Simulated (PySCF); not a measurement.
# C₃H₆FNSi: core binding energies at several levels of theory, part 4 of 4

PySCF 2.14.0. Atoms count from 0. The steps go on from the part before.

## 9. Core holes by ΔSCF: SCAN, X2C

Job settings and geometry (Å):

```
{"job": {"kind": "xps", "basis": "def2-TZVP"}, "charge": 0, "multiplicity": 1}
N      2.735994     0.135941     0.361172
Si     1.549252    -0.910293    -0.329510
C     -0.192144    -0.315287    -0.158335
C     -1.327158     0.107358    -0.016471
C     -2.690686     0.595588     0.144422
F     -2.737094     1.771665     0.846487
H      2.774578     0.229975     1.370639
H      2.905627     1.033592    -0.080323
H      1.632872    -2.232256     0.353357
H      1.832041    -1.040028    -1.786917
H     -3.148305     0.755665    -0.848043
H     -3.295008    -0.159380     0.677900
```

Method: delta-SCF UKS SCAN, def2-TZVP on the ionised atom, pcseg-1 elsewhere, spin-free X2C.

Log:

```text
ground state, core basis on atom 0 (N), 135 functions
  cycle   1  E = -562.43150399  |g| = 6.87e-01
  cycle   2  E = -562.26182650  |g| = 1.11e+00
  cycle   3  E = -562.51254080  |g| = 2.54e-01
  cycle   4  E = -562.52870006  |g| = 1.03e-01
  cycle   5  E = -562.53120684  |g| = 3.00e-02
  cycle   6  E = -562.53145413  |g| = 5.88e-03
  cycle   7  E = -562.53146541  |g| = 1.71e-03
  cycle   8  E = -562.53146585  |g| = 7.68e-04
  cycle   9  E = -562.53146531  |g| = 2.94e-04
  E(ground) = -562.56717273 Eh
hole in N 1s of atom 0
  cycle   1  E = -546.95743389  |g| = 1.80e+00
  cycle   2  E = -544.71530979  |g| = 2.20e+00
  cycle   3  E = -547.22178161  |g| = 8.66e-01
  cycle   4  E = -547.47795471  |g| = 5.44e-01
  cycle   5  E = -547.54483738  |g| = 3.99e-01
  cycle   6  E = -547.63121407  |g| = 9.90e-02
  cycle   7  E = -547.63532133  |g| = 3.20e-02
  cycle   8  E = -547.63569866  |g| = 8.09e-03
  cycle   9  E = -547.63573726  |g| = 2.74e-03
  cycle  10  E = -547.63574011  |g| = 1.18e-03
  cycle  11  E = -547.63574188  |g| = 3.48e-04
  E(ion) = -547.67008652 Eh   <S^2> = 0.7634   hole on atom = 1.000   binding energy = 405.370 eV
ground state, core basis on atom 1 (Si), 137 functions
  cycle   1  E = -562.54946672  |g| = 4.85e-02
  cycle   2  E = -562.54892746  |g| = 5.95e-02
  cycle   3  E = -562.54932321  |g| = 4.11e-02
  cycle   4  E = -562.54977106  |g| = 3.46e-03
  cycle   5  E = -562.54977286  |g| = 1.42e-03
  cycle   6  E = -562.54977395  |g| = 4.61e-04
  E(ground) = -562.54577657 Eh
hole in Si 1s of atom 1
  cycle   1  E = -493.58633373  |g| = 2.95e+00
  cycle   2  E = -493.30458079  |g| = 1.87e+00
  cycle   3  E = -493.61412265  |g| = 1.21e+00
  cycle   4  E = -494.36206637  |g| = 5.46e-01
  cycle   5  E = -494.49899741  |g| = 1.79e-01
  cycle   6  E = -494.51562651  |g| = 4.73e-02
  cycle   7  E = -494.51688345  |g| = 1.19e-02
  cycle   8  E = -494.51693380  |g| = 6.09e-03
  cycle   9  E = -494.51695221  |g| = 2.21e-03
  cycle  10  E = -494.51695503  |g| = 5.04e-04
  cycle  11  E = -494.51695542  |g| = 2.30e-04
  E(ion) = -494.52163095 Eh   <S^2> = 0.7518   hole on atom = 1.000   binding energy = 1851.031 eV
hole in Si 2p of atom 1
  cycle   1  E = -558.26405988  |g| = 1.19e+00
  cycle   2  E = -557.84334548  |g| = 1.22e+00
  cycle   3  E = -558.23017881  |g| = 7.77e-01
  cycle   4  E = -558.54835088  |g| = 2.46e-01
  cycle   5  E = -558.57545245  |g| = 7.83e-02
  cycle   6  E = -558.57847981  |g| = 2.57e-02
  cycle   7  E = -558.57887412  |g| = 5.56e-03
  cycle   8  E = -558.57888818  |g| = 2.37e-03
  cycle   9  E = -558.57889044  |g| = 9.79e-04
  cycle  10  E = -558.57889104  |g| = 2.14e-04
  E(ion) = -558.58730959 Eh   <S^2> = 0.7512   hole on atom = 1.003   binding energy = 107.715 eV
  2p3/2 = 107.501 eV   2p1/2 = 108.112 eV
ground state, core basis on atom 2 (C), 135 functions
  cycle   1  E = -562.52228525  |g| = 2.32e-02
  cycle   2  E = -562.52211270  |g| = 3.47e-02
  cycle   3  E = -562.52232848  |g| = 1.76e-02
  cycle   4  E = -562.52241358  |g| = 3.36e-03
  cycle   5  E = -562.52241622  |g| = 1.11e-03
  cycle   6  E = -562.52241664  |g| = 2.62e-04
  E(ground) = -562.56067699 Eh
hole in C 1s of atom 2
  cycle   1  E = -551.28452637  |g| = 1.47e+00
  cycle   2  E = -548.92260687  |g| = 2.24e+00
  cycle   3  E = -551.47799067  |g| = 8.31e-01
  cycle   4  E = -551.71669356  |g| = 5.38e-01
  cycle   5  E = -551.80434106  |g| = 3.01e-01
  cycle   6  E = -551.84642156  |g| = 8.09e-02
  cycle   7  E = -551.85009941  |g| = 2.01e-02
  cycle   8  E = -551.85048551  |g| = 1.12e-02
  cycle   9  E = -551.85072610  |g| = 7.59e-03
  cycle  10  E = -551.85088090  |g| = 5.58e-03
  cycle  11  E = -551.85095262  |g| = 2.52e-03
  cycle  12  E = -551.85096218  |g| = 8.91e-04
  cycle  13  E = -551.85096439  |g| = 4.00e-04
  E(ion) = -551.88806857 Eh   <S^2> = 0.8397   hole on atom = 1.000   binding energy = 290.416 eV
ground state, core basis on atom 3 (C), 135 functions
  cycle   1  E = -562.52284586  |g| = 3.21e-02
  cycle   2  E = -562.52108717  |g| = 8.70e-02
  cycle   3  E = -562.52307735  |g| = 9.35e-03
  cycle   4  E = -562.52310078  |g| = 2.96e-03
  cycle   5  E = -562.52310241  |g| = 9.74e-04
  cycle   6  E = -562.52310127  |g| = 2.24e-04
  E(ground) = -562.56198028 Eh
hole in C 1s of atom 3
  cycle   1  E = -551.26736861  |g| = 1.47e+00
  cycle   2  E = -548.04208215  |g| = 2.45e+00
  cycle   3  E = -551.42309672  |g| = 8.53e-01
  cycle   4  E = -551.67994460  |g| = 5.64e-01
  cycle   5  E = -551.77329747  |g| = 3.42e-01
  cycle   6  E = -551.82761023  |g| = 8.93e-02
  cycle   7  E = -551.83245882  |g| = 2.07e-02
  cycle   8  E = -551.83288154  |g| = 1.06e-02
  cycle   9  E = -551.83307974  |g| = 7.32e-03
  cycle  10  E = -551.83318618  |g| = 5.97e-03
  cycle  11  E = -551.83326269  |g| = 2.35e-03
  cycle  12  E = -551.83327400  |g| = 1.01e-03
  cycle  13  E = -551.83327633  |g| = 5.63e-04
  cycle  14  E = -551.83327713  |g| = 3.71e-04
  E(ion) = -551.87060855 Eh   <S^2> = 0.8423   hole on atom = 1.000   binding energy = 290.927 eV
ground state, core basis on atom 4 (C), 135 functions
  cycle   1  E = -562.52346633  |g| = 3.13e-02
  cycle   2  E = -562.52260469  |g| = 6.68e-02
  cycle   3  E = -562.52359924  |g| = 1.63e-02
  cycle   4  E = -562.52366451  |g| = 4.50e-03
  cycle   5  E = -562.52366984  |g| = 1.42e-03
  cycle   6  E = -562.52366785  |g| = 2.49e-04
  E(ground) = -562.56005120 Eh
hole in C 1s of atom 4
  cycle   1  E = -551.17326970  |g| = 1.46e+00
  cycle   2  E = -547.56055333  |g| = 2.56e+00
  cycle   3  E = -550.91792607  |g| = 1.22e+00
  cycle   4  E = -551.60431107  |g| = 4.74e-01
  cycle   5  E = -551.64607746  |g| = 3.39e-01
  cycle   6  E = -551.69659042  |g| = 1.52e-01
  cycle   7  E = -551.70749882  |g| = 3.11e-02
  cycle   8  E = -551.70786747  |g| = 1.07e-02
  cycle   9  E = -551.70792305  |g| = 6.07e-03
  cycle  10  E = -551.70795383  |g| = 2.82e-03
  cycle  11  E = -551.70796535  |g| = 1.51e-03
  cycle  12  E = -551.70797185  |g| = 8.96e-04
  cycle  13  E = -551.70797492  |g| = 5.37e-04
  cycle  14  E = -551.70797698  |g| = 2.87e-04
  E(ion) = -551.74490042 Eh   <S^2> = 0.7735   hole on atom = 1.000   binding energy = 294.295 eV
ground state, core basis on atom 5 (F), 135 functions
  cycle   1  E = -562.55924511  |g| = 5.91e-02
  cycle   2  E = -562.55854378  |g| = 8.67e-02
  cycle   3  E = -562.55959396  |g| = 1.28e-02
  cycle   4  E = -562.55959915  |g| = 1.01e-02
  cycle   5  E = -562.55962333  |g| = 2.86e-03
  cycle   6  E = -562.55962562  |g| = 1.84e-04
  E(ground) = -562.59796271 Eh
hole in F 1s of atom 5
  cycle   1  E = -536.21074738  |g| = 2.45e+00
  cycle   2  E = -534.23895857  |g| = 2.36e+00
  cycle   3  E = -535.65668108  |g| = 1.53e+00
  cycle   4  E = -536.91312680  |g| = 5.91e-01
  cycle   5  E = -536.94155669  |g| = 4.90e-01
  cycle   6  E = -537.06327565  |g| = 1.61e-01
  cycle   7  E = -537.07550241  |g| = 5.27e-02
  cycle   8  E = -537.07710843  |g| = 4.98e-03
  cycle   9  E = -537.07712352  |g| = 1.83e-03
  cycle  10  E = -537.07712469  |g| = 8.32e-04
  cycle  11  E = -537.07712521  |g| = 4.09e-04
  E(ion) = -537.12186630 Eh   <S^2> = 0.7578   hole on atom = 1.000   binding energy = 693.240 eV
```

Run time: 34 s. Hardware: 1 thread of Arm Neoverse V2, shared host; peak memory 0.49 GiB.

The holes in one table. −ε is the ground-state orbital energy:

```csv
hole,stands for,environment,ΔSCF (eV; 2p as the shell's mean),−ε (eV),⟨S²⟩
N1s on N0,N0,"nitrogen bonded to Si, 2 H",405.37,385.6,0.763
Si1s on Si1,Si1,"silicon bonded to C, N, 2 H",1851.03,1794.8,0.752
Si2p on Si1,Si1,"silicon bonded to C, N, 2 H",107.70,96.7,0.751
C1s on C2,C2,alkyne carbon,290.42,273.4,0.840
C1s on C3,C3,alkyne carbon,290.93,273.9,0.842
C1s on C4,C4,propargylic sp3 CH2 bonded to F,294.30,276.5,0.773
F1s on F5,F5,fluorine on an sp3 carbon,693.24,666.6,0.758
```

With the spin-orbit splitting: Si1 2p3/2 107.50, 2p1/2 108.11 eV. The table gives each 2p level as the mean over the whole 2p shell (two parts 2p3/2, one part 2p1/2), which differs a little from the single hole in the log.

## 10. X-ray photoelectron lines: SCAN, non-relativistic

Settings changed since step 9:

```diff
@@ -1,2 +1,2 @@
-{"job": {"kind": "xps", "basis": "def2-TZVP"}, "charge": 0, "multiplicity": 1}
+{"job": {"kind": "xps", "x2c": false}, "charge": 0, "multiplicity": 1}
 N      2.735994     0.135941     0.361172
```

With the program's defaults for keys left out, this is: delta-SCF UKS SCAN, pcX-2 on the ionised atom, pcseg-1 elsewhere, non-relativistic.

Log:

```text
ground state, core basis on atom 0 (N), 149 functions
  cycle   1  E = -561.72907976  |g| = 6.82e-01
  cycle   2  E = -561.56375142  |g| = 1.10e+00
  cycle   3  E = -561.80866192  |g| = 2.54e-01
  cycle   4  E = -561.82420639  |g| = 1.10e-01
  cycle   5  E = -561.82707618  |g| = 3.19e-02
  cycle   6  E = -561.82734996  |g| = 6.85e-03
  cycle   7  E = -561.82736206  |g| = 2.41e-03
  cycle   8  E = -561.82736369  |g| = 9.78e-04
  cycle   9  E = -561.82736516  |g| = 3.30e-04
  E(ground) = -561.86272405 Eh
hole in N 1s of atom 0
  cycle   1  E = -546.25981236  |g| = 1.85e+00
  cycle   2  E = -543.96560302  |g| = 2.41e+00
  cycle   3  E = -546.63578393  |g| = 7.68e-01
  cycle   4  E = -546.76564701  |g| = 5.94e-01
  cycle   5  E = -546.89062320  |g| = 3.50e-01
  cycle   6  E = -546.95542920  |g| = 9.48e-02
  cycle   7  E = -546.95904072  |g| = 2.98e-02
  cycle   8  E = -546.95935561  |g| = 8.27e-03
  cycle   9  E = -546.95939392  |g| = 2.58e-03
  cycle  10  E = -546.95939751  |g| = 1.18e-03
  cycle  11  E = -546.95939802  |g| = 3.30e-04
  E(ion) = -546.99357733 Eh   <S^2> = 0.7645   hole on atom = 1.000   binding energy = 404.610 eV
ground state, core basis on atom 1 (Si), 160 functions
  cycle   1  E = -561.85526813  |g| = 3.22e-02
  cycle   2  E = -561.85486741  |g| = 4.58e-02
  cycle   3  E = -561.85524546  |g| = 2.59e-02
  cycle   4  E = -561.85541761  |g| = 6.14e-03
  cycle   5  E = -561.85542551  |g| = 2.25e-03
  cycle   6  E = -561.85542633  |g| = 1.92e-04
  E(ground) = -561.85212114 Eh
hole in Si 1s of atom 1
  cycle   1  E = -493.07961914  |g| = 4.32e+00
  cycle   2  E = -492.84091526  |g| = 2.25e+00
  cycle   3  E = -493.03347126  |g| = 1.34e+00
  cycle   4  E = -493.83503985  |g| = 7.32e-01
  cycle   5  E = -494.09679065  |g| = 2.29e-01
  cycle   6  E = -494.12320871  |g| = 5.88e-02
  cycle   7  E = -494.12483783  |g| = 2.21e-02
  cycle   8  E = -494.12503876  |g| = 8.66e-03
  cycle   9  E = -494.12507340  |g| = 3.46e-03
  cycle  10  E = -494.12508054  |g| = 7.08e-04
  cycle  11  E = -494.12508121  |g| = 2.52e-04
  E(ion) = -494.12924120 Eh   <S^2> = 0.7521   hole on atom = 1.000   binding energy = 1842.833 eV
hole in Si 2p of atom 1
  cycle   1  E = -557.57346655  |g| = 1.23e+00
  cycle   2  E = -557.16341044  |g| = 1.28e+00
  cycle   3  E = -557.56689458  |g| = 7.57e-01
  cycle   4  E = -557.86243842  |g| = 2.50e-01
  cycle   5  E = -557.88989278  |g| = 8.29e-02
  cycle   6  E = -557.89323029  |g| = 2.67e-02
  cycle   7  E = -557.89364320  |g| = 6.04e-03
  cycle   8  E = -557.89365672  |g| = 3.18e-03
  cycle   9  E = -557.89366099  |g| = 1.07e-03
  cycle  10  E = -557.89366170  |g| = 2.52e-04
  E(ion) = -557.90184238 Eh   <S^2> = 0.7514   hole on atom = 1.003   binding energy = 107.493 eV
  2p3/2 = 107.278 eV   2p1/2 = 107.895 eV
ground state, core basis on atom 2 (C), 149 functions
  cycle   1  E = -561.81764851  |g| = 4.54e-02
  cycle   2  E = -561.81736275  |g| = 4.26e-02
  cycle   3  E = -561.81733851  |g| = 4.23e-02
  cycle   4  E = -561.81779389  |g| = 8.68e-03
  cycle   5  E = -561.81781592  |g| = 2.12e-03
  cycle   6  E = -561.81781774  |g| = 2.91e-04
  E(ground) = -561.85578479 Eh
hole in C 1s of atom 2
  cycle   1  E = -550.58251706  |g| = 1.51e+00
  cycle   2  E = -548.14492011  |g| = 2.41e+00
  cycle   3  E = -550.82144141  |g| = 8.02e-01
  cycle   4  E = -551.01301384  |g| = 5.79e-01
  cycle   5  E = -551.12511912  |g| = 2.89e-01
  cycle   6  E = -551.16260237  |g| = 7.75e-02
  cycle   7  E = -551.16590297  |g| = 2.10e-02
  cycle   8  E = -551.16633897  |g| = 1.30e-02
  cycle   9  E = -551.16658547  |g| = 7.87e-03
  cycle  10  E = -551.16672857  |g| = 6.01e-03
  cycle  11  E = -551.16679278  |g| = 2.71e-03
  cycle  12  E = -551.16680402  |g| = 9.05e-04
  cycle  13  E = -551.16680490  |g| = 2.97e-04
  E(ion) = -551.20383754 Eh   <S^2> = 0.8486   hole on atom = 1.000   binding energy = 289.854 eV
ground state, core basis on atom 3 (C), 149 functions
  cycle   1  E = -561.81790878  |g| = 4.82e-02
  cycle   2  E = -561.81638704  |g| = 8.14e-02
  cycle   3  E = -561.81785116  |g| = 3.22e-02
  cycle   4  E = -561.81812094  |g| = 6.90e-03
  cycle   5  E = -561.81813234  |g| = 1.41e-03
  cycle   6  E = -561.81813230  |g| = 3.07e-04
  E(ground) = -561.85670500 Eh
hole in C 1s of atom 3
  cycle   1  E = -550.56438684  |g| = 1.51e+00
  cycle   2  E = -547.26321668  |g| = 2.62e+00
  cycle   3  E = -550.76620678  |g| = 8.28e-01
  cycle   4  E = -550.97033384  |g| = 6.10e-01
  cycle   5  E = -551.09729267  |g| = 3.18e-01
  cycle   6  E = -551.14321341  |g| = 8.35e-02
  cycle   7  E = -551.14717789  |g| = 2.01e-02
  cycle   8  E = -551.14762985  |g| = 1.11e-02
  cycle   9  E = -551.14784443  |g| = 6.87e-03
  cycle  10  E = -551.14798837  |g| = 5.57e-03
  cycle  11  E = -551.14802835  |g| = 2.87e-03
  cycle  12  E = -551.14803732  |g| = 1.13e-03
  cycle  13  E = -551.14803814  |g| = 5.41e-04
  cycle  14  E = -551.14803945  |g| = 3.01e-04
  E(ion) = -551.18529487 Eh   <S^2> = 0.8540   hole on atom = 1.000   binding energy = 290.384 eV
ground state, core basis on atom 4 (C), 149 functions
  cycle   1  E = -561.81868462  |g| = 4.45e-02
  cycle   2  E = -561.81807848  |g| = 5.55e-02
  cycle   3  E = -561.81847204  |g| = 3.62e-02
  cycle   4  E = -561.81878618  |g| = 1.30e-02
  cycle   5  E = -561.81882453  |g| = 1.67e-03
  cycle   6  E = -561.81882485  |g| = 3.31e-04
  E(ground) = -561.85497343 Eh
hole in C 1s of atom 4
  cycle   1  E = -550.46953478  |g| = 1.50e+00
  cycle   2  E = -546.77752014  |g| = 2.72e+00
  cycle   3  E = -550.29795826  |g| = 1.17e+00
  cycle   4  E = -550.91514934  |g| = 4.81e-01
  cycle   5  E = -550.95664756  |g| = 3.45e-01
  cycle   6  E = -551.00891712  |g| = 1.46e-01
  cycle   7  E = -551.01900832  |g| = 2.43e-02
  cycle   8  E = -551.01924701  |g| = 1.03e-02
  cycle   9  E = -551.01929489  |g| = 5.98e-03
  cycle  10  E = -551.01932272  |g| = 2.83e-03
  cycle  11  E = -551.01933570  |g| = 1.65e-03
  cycle  12  E = -551.01934285  |g| = 9.66e-04
  cycle  13  E = -551.01934749  |g| = 6.05e-04
  cycle  14  E = -551.01934854  |g| = 3.56e-04
  E(ion) = -551.05635883 Eh   <S^2> = 0.7749   hole on atom = 1.000   binding energy = 293.845 eV
ground state, core basis on atom 5 (F), 149 functions
  cycle   1  E = -561.85564509  |g| = 6.28e-02
  cycle   2  E = -561.85535121  |g| = 5.67e-02
  cycle   3  E = -561.85569367  |g| = 2.96e-02
  cycle   4  E = -561.85579316  |g| = 1.00e-02
  cycle   5  E = -561.85581862  |g| = 2.62e-03
  cycle   6  E = -561.85581926  |g| = 4.16e-04
  E(ground) = -561.89450929 Eh
hole in F 1s of atom 5
  cycle   1  E = -535.53187245  |g| = 2.57e+00
  cycle   2  E = -533.52133703  |g| = 2.61e+00
  cycle   3  E = -535.11306496  |g| = 1.48e+00
  cycle   4  E = -536.24426719  |g| = 6.12e-01
  cycle   5  E = -536.28958843  |g| = 4.94e-01
  cycle   6  E = -536.41044098  |g| = 1.55e-01
  cycle   7  E = -536.42186291  |g| = 4.87e-02
  cycle   8  E = -536.42320271  |g| = 4.57e-03
  cycle   9  E = -536.42321373  |g| = 2.19e-03
  cycle  10  E = -536.42321625  |g| = 1.03e-03
  cycle  11  E = -536.42321675  |g| = 4.19e-04
  E(ion) = -536.46818209 Eh   <S^2> = 0.7584   hole on atom = 1.000   binding energy = 691.886 eV
```

It took 35 s on 1 thread of Arm Neoverse V2, shared host; peak memory 0.56 GiB.

The holes in one table. −ε is the ground-state orbital energy:

```csv
hole,stands for,environment,ΔSCF (eV; 2p as the shell's mean),−ε (eV),⟨S²⟩
N1s on N0,N0,"nitrogen bonded to Si, 2 H",404.61,385.5,0.765
Si1s on Si1,Si1,"silicon bonded to C, N, 2 H",1842.83,1789.7,0.752
Si2p on Si1,Si1,"silicon bonded to C, N, 2 H",107.48,96.6,0.751
C1s on C2,C2,alkyne carbon,289.85,273.4,0.849
C1s on C3,C3,alkyne carbon,290.38 (doubtful),273.9,0.854
C1s on C4,C4,propargylic sp3 CH2 bonded to F,293.85,276.5,0.775
F1s on F5,F5,fluorine on an sp3 carbon,691.89,666.0,0.758
```

Doubtful: the ion did not converge, its hole moved, or its ⟨S²⟩ is well above 0.75. Rows just under that mark are hardly safer.

With the spin-orbit splitting: Si1 2p3/2 107.28, 2p1/2 107.89 eV. The table gives each 2p level as the mean over the whole 2p shell (two parts 2p3/2, one part 2p1/2), which differs a little from the single hole in the log.

## 11. Summary of results

The summary covers parts 1 to 4.

```
                                                                      quantity                               value
                                          rotational constants (main isotopes)                8.33, 0.96, 0.88 GHz
                  C1s binding energies, SCAN/pcX-2 (standing for 2 of 3 atoms)             C4 293.94, C2 289.96 eV
                                              N1s binding energies, SCAN/pcX-2                        N0 404.82 eV
                                             Si1s binding energies, SCAN/pcX-2                      Si1 1847.19 eV
                                             Si2p binding energies, SCAN/pcX-2                       Si1 107.45 eV
                                              F1s binding energies, SCAN/pcX-2                        F5 692.53 eV
                                             C1s binding energies, B3LYP/pcX-2  C4 294.01, C3 290.65, C2 290.10 eV
                                             N1s binding energies, B3LYP/pcX-2                        N0 404.75 eV
                                            Si1s binding energies, B3LYP/pcX-2                      Si1 1845.88 eV
                                            Si2p binding energies, B3LYP/pcX-2                       Si1 107.45 eV
                                             F1s binding energies, B3LYP/pcX-2                        F5 692.23 eV
                                              C1s binding energies, PBE0/pcX-2  C4 293.47, C3 290.14, C2 289.60 eV
                                              N1s binding energies, PBE0/pcX-2                        N0 404.27 eV
                                             Si1s binding energies, PBE0/pcX-2                      Si1 1845.01 eV
                                             Si2p binding energies, PBE0/pcX-2                       Si1 107.10 eV
                                              F1s binding energies, PBE0/pcX-2                        F5 691.67 eV
                                               C1s binding energies, PBE/pcX-2  C4 292.87, C3 289.62, C2 289.12 eV
                                               N1s binding energies, PBE/pcX-2                        N0 403.93 eV
                                              Si1s binding energies, PBE/pcX-2                      Si1 1843.78 eV
                                              Si2p binding energies, PBE/pcX-2                       Si1 106.70 eV
                                               F1s binding energies, PBE/pcX-2                        F5 691.34 eV
                                                N1s binding energies, HF/pcX-2                        N0 404.46 eV
                                               Si1s binding energies, HF/pcX-2                      Si1 1848.27 eV
                                               Si2p binding energies, HF/pcX-2                       Si1 107.07 eV
                                                F1s binding energies, HF/pcX-2                        F5 691.77 eV
                                              C1s binding energies, SCAN/pcX-1  C4 293.95, C3 290.53, C2 290.02 eV
                                              N1s binding energies, SCAN/pcX-1                        N0 404.83 eV
                                             Si1s binding energies, SCAN/pcX-1                      Si1 1847.33 eV
                                             Si2p binding energies, SCAN/pcX-1                       Si1 107.70 eV
                                              F1s binding energies, SCAN/pcX-1                        F5 692.60 eV
                                          C1s binding energies, SCAN/def2-TZVP  C4 294.30, C3 290.93, C2 290.42 eV
                                          N1s binding energies, SCAN/def2-TZVP                        N0 405.37 eV
                                         Si1s binding energies, SCAN/def2-TZVP                      Si1 1851.03 eV
                                         Si2p binding energies, SCAN/def2-TZVP                       Si1 107.70 eV
                                          F1s binding energies, SCAN/def2-TZVP                        F5 693.24 eV
C1s binding energies, SCAN/pcX-2, non-relativistic (standing for 2 of 3 atoms)             C4 293.85, C2 289.85 eV
                            N1s binding energies, SCAN/pcX-2, non-relativistic                        N0 404.61 eV
                           Si1s binding energies, SCAN/pcX-2, non-relativistic                      Si1 1842.83 eV
                           Si2p binding energies, SCAN/pcX-2, non-relativistic                       Si1 107.48 eV
                            F1s binding energies, SCAN/pcX-2, non-relativistic                        F5 691.89 eV
```

In words: The start of the PBE0/def2-SVP relaxation was shaken at random by about 0.01 Å, so part of the energy gained, and of the first lengths quoted, undoes that. Relaxing lowered the energy by 0.334 eV in 9 steps; the close pair that moved most is C2–C3, from 1.156 to 1.219 Å. At SCAN/pcX-2: The C1s levels kept as sound span 3.99 eV, from C2 (alkyne carbon) up to C4 (propargylic sp3 CH2 bonded to F). Only 2 of the 3 C atoms are covered by sound results. At B3LYP/pcX-2: C4 (propargylic sp3 CH2 bonded to F) binds its C1s electron 3.91 eV more tightly than C2 (alkyne carbon). At PBE0/pcX-2: The C1s levels kept as sound span 3.87 eV, from C2 (alkyne carbon) up to C4 (propargylic sp3 CH2 bonded to F). At PBE/pcX-2: The C1s levels kept as sound span 3.75 eV, from C2 (alkyne carbon) up to C4 (propargylic sp3 CH2 bonded to F). At SCAN/pcX-1: The C1s levels kept as sound span 3.93 eV, from C2 (alkyne carbon) up to C4 (propargylic sp3 CH2 bonded to F). At SCAN/def2-TZVP: C4 (propargylic sp3 CH2 bonded to F) binds its C1s electron 3.88 eV more tightly than C2 (alkyne carbon).
